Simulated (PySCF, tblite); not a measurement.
# C₃H₆B₂F₂O: geometry, infrared bands and NMR shifts

Wanted: the infrared bands and NMR shifts of C₃H₆B₂F₂O (`B[C@@H]1O[C@H]1CB(F)F`), by calculation.

The runs use tblite 0.8.0 and PySCF 2.14.0, with density-fitted response routines of our own; the level of theory stands in each step. All values are computed, except where a source is named. Atoms count from 0, in the outputs and in this text.

### 1 Starting geometry

14 atoms, charge 0, multiplicity 1; geometry from: force field or distance geometry start.

Bonds of the start (Å): B0–C1 1.58, C1–O2 1.41, O2–C3 1.40, C3–C4 1.52, C4–B5 1.58, B5–F6 1.45, B5–F7 1.45, C3–C1 1.49, B0–H8 1.18, B0–H9 1.19, C1–H10 1.10, C3–H11 1.13, C4–H12 1.10, C4–H13 1.12.

### 2 Relaxing the molecule with GFN2-xTB

The job: settings as JSON, then the geometry in Å.

```
{"job": {"kind": "relax", "xc": "GFN2-xTB", "basis": "xTB"}, "charge": 0, "multiplicity": 1}
B     -2.422000    -0.092000     0.673800
C     -1.215100     0.142700    -0.326000
O     -0.909100    -1.051600    -1.016900
C      0.013600    -0.646300    -0.050000
C      1.309400    -0.157800    -0.671100
B      2.106500     0.744500     0.355200
F      3.430500     0.351600     0.792000
F      1.538000     1.979700     0.851200
H     -2.275300     0.040900     1.839900
H     -3.499600    -0.368900     0.250700
H     -1.163100     1.018800    -0.990000
H      0.033400    -1.369500     0.813900
H      1.929600    -1.030400    -0.943900
H      1.122700     0.437700    -1.600900
```

Command:

```
$ OMP_NUM_THREADS=1 python probes_run.py task.json out
```

This one command runs all jobs of the session in turn.

**Question.** This job is followed by: GFN2-xTB harmonic vibrations, gas phase; GIAO PBE0/pcSseg-1 NMR shielding, non-relativistic, gas phase. What will the session give for the following? strongest single infrared mode (GFN2-xTB); zero-point energy (GFN2-xTB); 13C shifts against TMS (PBE0/pcSseg-1); 1H shifts against TMS (PBE0/pcSseg-1, means over atoms taken as alike); 11B shifts against BF3·OEt2 (PBE0/pcSseg-1); 17O shifts against H2O (PBE0/pcSseg-1); 19F shifts against CFCl3 (PBE0/pcSseg-1, means over atoms taken as alike).

The runs gave:

| quantity | value |
| --- | --- |
| strongest single infrared mode (GFN2-xTB) | 1276 cm⁻¹, 402 km/mol |
| zero-point energy (GFN2-xTB) | 58.5 kcal/mol |
| 13C shifts against TMS (PBE0/pcSseg-1) | 60.0, 55.8, 22.6 ppm |
| 1H shifts against TMS (PBE0/pcSseg-1, means over atoms taken as alike) | 7.58, 3.15, 2.68, 2.20, 1.08 ppm |
| 11B shifts against BF3·OEt2 (PBE0/pcSseg-1) | 87.0, 27.6 ppm |
| 17O shifts against H2O (PBE0/pcSseg-1) | 78.5 ppm |
| 19F shifts against CFCl3 (PBE0/pcSseg-1, means over atoms taken as alike) | -65.9 ppm |

**Reading.** Over 140 steps the energy fell by 1.053 eV; of the close pairs, B5–F6 changed most, 1.448 to 1.315 Å. No mode is imaginary among the 36: a minimum at this level. The strongest single mode, at 1276 cm⁻¹, moves mainly B5. GFN2-xTB is a fitted tight-binding method: band positions and strengths are rough. Its intensities can rank the bands wrongly. At PBE0/pcSseg-1: Shielding is most anisotropic at F6, F7 (span 312 ppm, paramagnetic term -231 ppm).

Wall times with 14 atoms in the input: PBE0/pcSseg-1 NMR shielding in PySCF, 20 s, on one thread of Arm Neoverse V2. The times give a sense of scale. The hosts were shared, so the times are rough.
